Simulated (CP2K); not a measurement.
# C7H16S (1-heptanethiol): PM6

Aim: the energy difference between two shapes of C7H16S (1-heptanethiol) at PM6, from 2 runs. 

The calculation is run with CP2K 2026.2.

2 further runs of the same task are left out: 1 that didn't finish, 1 set aside as unsound or not needed.

**1. The structure to begin with**

C7H16S has 24 atoms, charge 0, and is taken as a singlet. As SMILES, `CCCCCCCS`. The coordinates come from a GFN2-xTB relaxation. This is one conformer, not always the lowest.

Some bond lengths: C1–C2 1.525 Å, C2–C3 1.530 Å, C3–C4 1.528 Å, C4–C5 1.528 Å, C5–C6 1.527 Å, C6–C7 1.520 Å, C7–S8 1.829 Å, C1–H9 1.088 Å, C1–H10 1.087 Å, C1–H11 1.088 Å, C2–H12 1.092 Å, C2–H13 1.093 Å, C3–H14 1.092 Å, C3–H15 1.093 Å, C4–H16 1.092 Å, C4–H17 1.093 Å. Some angles: C1–C2–C3 113.1°, C2–C3–C4 113.0°, C3–C4–C5 113.2°, C4–C5–C6 113.0°, C5–C6–C7 112.3°, C6–C7–S8 113.0°, C1–C2–H12 109.4°, C1–C2–H13 108.8°, C3–C2–H12 109.3°, C3–C2–H13 108.6°.

**2. A single-point energy at PM6**

Input file gas.inp:

```
&GLOBAL
   PROJECT_NAME gas
   RUN_TYPE ENERGY
   PRINT_LEVEL MEDIUM
&END GLOBAL

&FORCE_EVAL
   METHOD QUICKSTEP
   &DFT
      CHARGE 0
      MULTIPLICITY 1
      &QS
         METHOD PM6
         EPS_DEFAULT 1.0E-10
         &SE
            &COULOMB
               CUTOFF [angstrom] 50
               RC_RANGE [angstrom] 0
            &END COULOMB
            &EXCHANGE
               CUTOFF [angstrom] 50
               RC_RANGE [angstrom] 0
            &END EXCHANGE
         &END SE
      &END QS
      &POISSON
         PERIODIC NONE
         POISSON_SOLVER ANALYTIC
      &END POISSON
      &SCF
         SCF_GUESS ATOMIC
         EPS_SCF 1.0E-06
         MAX_SCF 30
         &OT ON
            MINIMIZER DIIS
            PRECONDITIONER FULL_SINGLE_INVERSE
         &END OT
         &OUTER_SCF
            EPS_SCF 1.0E-06
            MAX_SCF 5
         &END OUTER_SCF
      &END SCF
      &PRINT
         &MOMENTS
            PERIODIC F
            REFERENCE COM
            MAX_MOMENT 1
         &END MOMENTS
         &MO_CUBES
            NLUMO 1
            NHOMO -1
            WRITE_CUBE F
         &END MO_CUBES
         &HIRSHFELD OFF
         &END HIRSHFELD
      &END PRINT
   &END DFT
   &SUBSYS
      &CELL
         ABC [angstrom] 21.3 23.5 19.8
         PERIODIC NONE
      &END CELL
      &COORD
         C     -2.128290     2.549630     0.314740
         C     -0.700180     2.492130     0.845340
         C     -0.073340     1.101690     0.730790
         C      0.175860     0.677140    -0.715950
         C      0.986130    -0.613420    -0.833440
         C      0.216660    -1.846390    -0.365180
         C      1.008950    -3.129390    -0.559780
         S      2.540520    -3.180940     0.438070
         H     -2.553800     3.536550     0.482480
         H     -2.156990     2.346600    -0.752570
         H     -2.752480     1.816870     0.822470
         H     -0.082290     3.211930     0.303610
         H     -0.703920     2.787070     1.897670
         H     -0.728870     0.380510     1.223060
         H      0.881060     1.103320     1.263330
         H     -0.776390     0.546510    -1.233780
         H      0.722990     1.476140    -1.222450
         H      1.271130    -0.757820    -1.878790
         H      1.905520    -0.520700    -0.251240
         H     -0.713420    -1.933230    -0.934040
         H     -0.044830    -1.744230     0.690430
         H      0.416800    -4.006160    -0.295940
         H      1.350140    -3.227320    -1.590060
         H      1.939030    -3.066490     1.621220
      &END COORD
      &TOPOLOGY
         &CENTER_COORDINATES
         &END CENTER_COORDINATES
      &END TOPOLOGY
   &END SUBSYS
&END FORCE_EVAL
```

Started as:

```console
$ OMP_NUM_THREADS=1 cp2k.psmp gas.inp > gas.out
```

Log:

```text
CP2K| version string:                                       CP2K version 2026.2
[...]
 GLOBAL| Method name                                                        CP2K
[...]
 GLOBAL| Run type                                                         ENERGY
[...]
                             - Atoms:                                         24
[...]
                             - Spherical basis functions:                     53
[...]
 Number of electrons:                                                         50
[...]
     1 OT DIIS     0.80E-01    0.0     0.19158654       -33.5380290731 -3.35E+01
[...]
    23 OT DIIS     0.80E-01    0.0     0.00000095       -45.9511523754 -4.70E-10
  *** SCF run converged in    23 steps ***
  Core-core repulsion energy [eV]:                           5398.60790628779068
  Core Hamiltonian energy [eV]:                             -1959.42487804797679
  Two-electron integral energy [eV]:                        -9379.15494835656500
  Electronic energy [eV]:                                   -6649.00235222625906
  Total energy [eV]:                                        -1250.39444593846906
  Atomic reference energy [eV]:                              1249.00792417889033
  Heat of formation [kcal/mol]:                               -31.97395389002416
[...]
 SE_DIPOLE| Moment [Debye]          1.81050273      -0.43821914       0.05950780
 SE_DIPOLE| Derivative [a.u.]       0.00000000       0.00000000       0.00000000
 *** WARNING in qs_scf_post_se.F:140 :: Printing of MO cube files not ***
 *** implemented for Semi-Empirical method.                           ***
 ENERGY| Total FORCE_EVAL ( QS ) energy [hartree]            -45.951152375412903
[...]
```

Wall time 1.2 s (1 thread of Arm Neoverse N1, shared host); peak memory 0.14 GiB.

**3. The distorted shape**

Input file calc.inp:

```
&GLOBAL
  PROJECT_NAME calc
  RUN_TYPE ENERGY
  PRINT_LEVEL MEDIUM
&END GLOBAL

&FORCE_EVAL
  METHOD Quickstep
  &DFT
    # Quickstep
    &QS
      METHOD PM6
      EPS_DEFAULT 1.0E-10
      &SE
        &COULOMB
          CUTOFF [angstrom] 50
          RC_RANGE [angstrom] 0
        &END COULOMB
        &EXCHANGE
          CUTOFF [angstrom] 50
          RC_RANGE [angstrom] 0
        &END EXCHANGE
      &END SE
    &END QS
    &POISSON
      PERIODIC NONE
      POISSON_SOLVER ANALYTIC
    &END POISSON
    # SCF settings
    &SCF
      SCF_GUESS ATOMIC
      EPS_SCF 1.0E-06
      MAX_SCF 30
      &OT
        MINIMIZER DIIS
        PRECONDITIONER FULL_SINGLE_INVERSE
      &END OT
      &OUTER_SCF
        EPS_SCF 1.0E-06
        MAX_SCF 5
      &END OUTER_SCF
    &END SCF
    &PRINT
      &MOMENTS
        PERIODIC F
        REFERENCE COM
        MAX_MOMENT 1
      &END MOMENTS
      &MO_CUBES
        NLUMO 1
        NHOMO -1
        WRITE_CUBE F
      &END MO_CUBES
      &HIRSHFELD OFF
      &END HIRSHFELD
    &END PRINT
  &END DFT
  # structure
  &SUBSYS
    &CELL
      ABC 21.3 23.5 19.7
      PERIODIC NONE
    &END CELL
    &COORD
      C     -2.131050     2.561198     0.336249
      C     -0.702814     2.458458     0.869184
      C     -0.064646     1.091587     0.703004
      C      0.224202     0.671791    -0.735308
      C      1.001986    -0.628075    -0.854016
      C      0.214821    -1.838180    -0.377474
      C      1.027514    -3.137362    -0.525649
      S      2.558532    -3.162620     0.419318
      H     -2.561350     3.525380     0.476489
      H     -2.190706     2.369563    -0.749769
      H     -2.765985     1.789010     0.847952
      H     -0.084028     3.209724     0.303181
      H     -0.687398     2.750215     1.860692
      H     -0.752342     0.392743     1.251041
      H      0.920014     1.117155     1.254068
      H     -0.779380     0.529640    -1.253348
      H      0.717907     1.466246    -1.223020
      H      1.292330    -0.749660    -1.883478
      H      1.892075    -0.498839    -0.258209
      H     -0.719541    -1.945189    -0.929837
      H     -0.049053    -1.725695     0.724432
      H      0.421375    -4.021777    -0.295918
      H      1.347651    -3.262816    -1.585005
      H      1.897634    -3.055085     1.594485
    &END COORD
    &TOPOLOGY
      &CENTER_COORDINATES
      &END CENTER_COORDINATES
    &END TOPOLOGY
  &END SUBSYS
&END FORCE_EVAL
```

Started as:

```console
$ OMP_NUM_THREADS=1 cp2k.psmp -i calc.inp > calc.out 2>&1
```

Log:

```text
CP2K| version string:                                       CP2K version 2026.2
[...]
 GLOBAL| Method name                                                        CP2K
[...]
 GLOBAL| Run type                                                         ENERGY
[...]
                             - Atoms:                                         24
[...]
                             - Spherical basis functions:                     53
[...]
 Number of electrons:                                                         50
[...]
     1 OT DIIS     0.80E-01    0.0     0.19326253       -33.5950577838 -3.36E+01
[...]
    23 OT DIIS     0.80E-01    0.0     0.00000094       -45.9412749247 -5.29E-10
  *** SCF run converged in    23 steps ***
  Core-core repulsion energy [eV]:                           5393.85909691779671
  Core Hamiltonian energy [eV]:                             -1958.26935826118711
  Two-electron integral energy [eV]:                        -9371.43081098619768
  Electronic energy [eV]:                                   -6643.98476375428618
  Total energy [eV]:                                        -1250.12566683648924
  Atomic reference energy [eV]:                              1249.00792417889033
  Heat of formation [kcal/mol]:                               -25.77576006152138
[...]
 SE_DIPOLE| Moment [Debye]          1.83881406      -0.35933877       0.06437154
 SE_DIPOLE| Derivative [a.u.]       0.00000000       0.00000000       0.00000000
 *** WARNING in qs_scf_post_se.F:140 :: Printing of MO cube files not ***
 *** implemented for Semi-Empirical method.                           ***
 ENERGY| Total FORCE_EVAL ( QS ) energy [hartree]            -45.941274924732824
[...]
```

It took 1.2 s on 1 thread of Arm Neoverse N1, shared host; peak memory 0.14 GiB.

**4. What came out**

At PM6:

| quantity | value |
| --- | --- |
| first shape: total energy | -45.95115 Eh |
| first shape: dipole moment | 1.86 D |
| first shape: heat of formation | -32.0 kcal/mol |
| distorted shape: total energy | -45.94127 Eh |
| distorted shape: dipole moment | 1.87 D |
| distorted shape: heat of formation | -25.8 kcal/mol |
| energy change with the atoms displaced | 0.269 eV |

With the atoms displaced the energy rises by 0.27 eV (6.2 kcal/mol). The first shape isn't relaxed at this level, so the change isn't measured from a minimum.
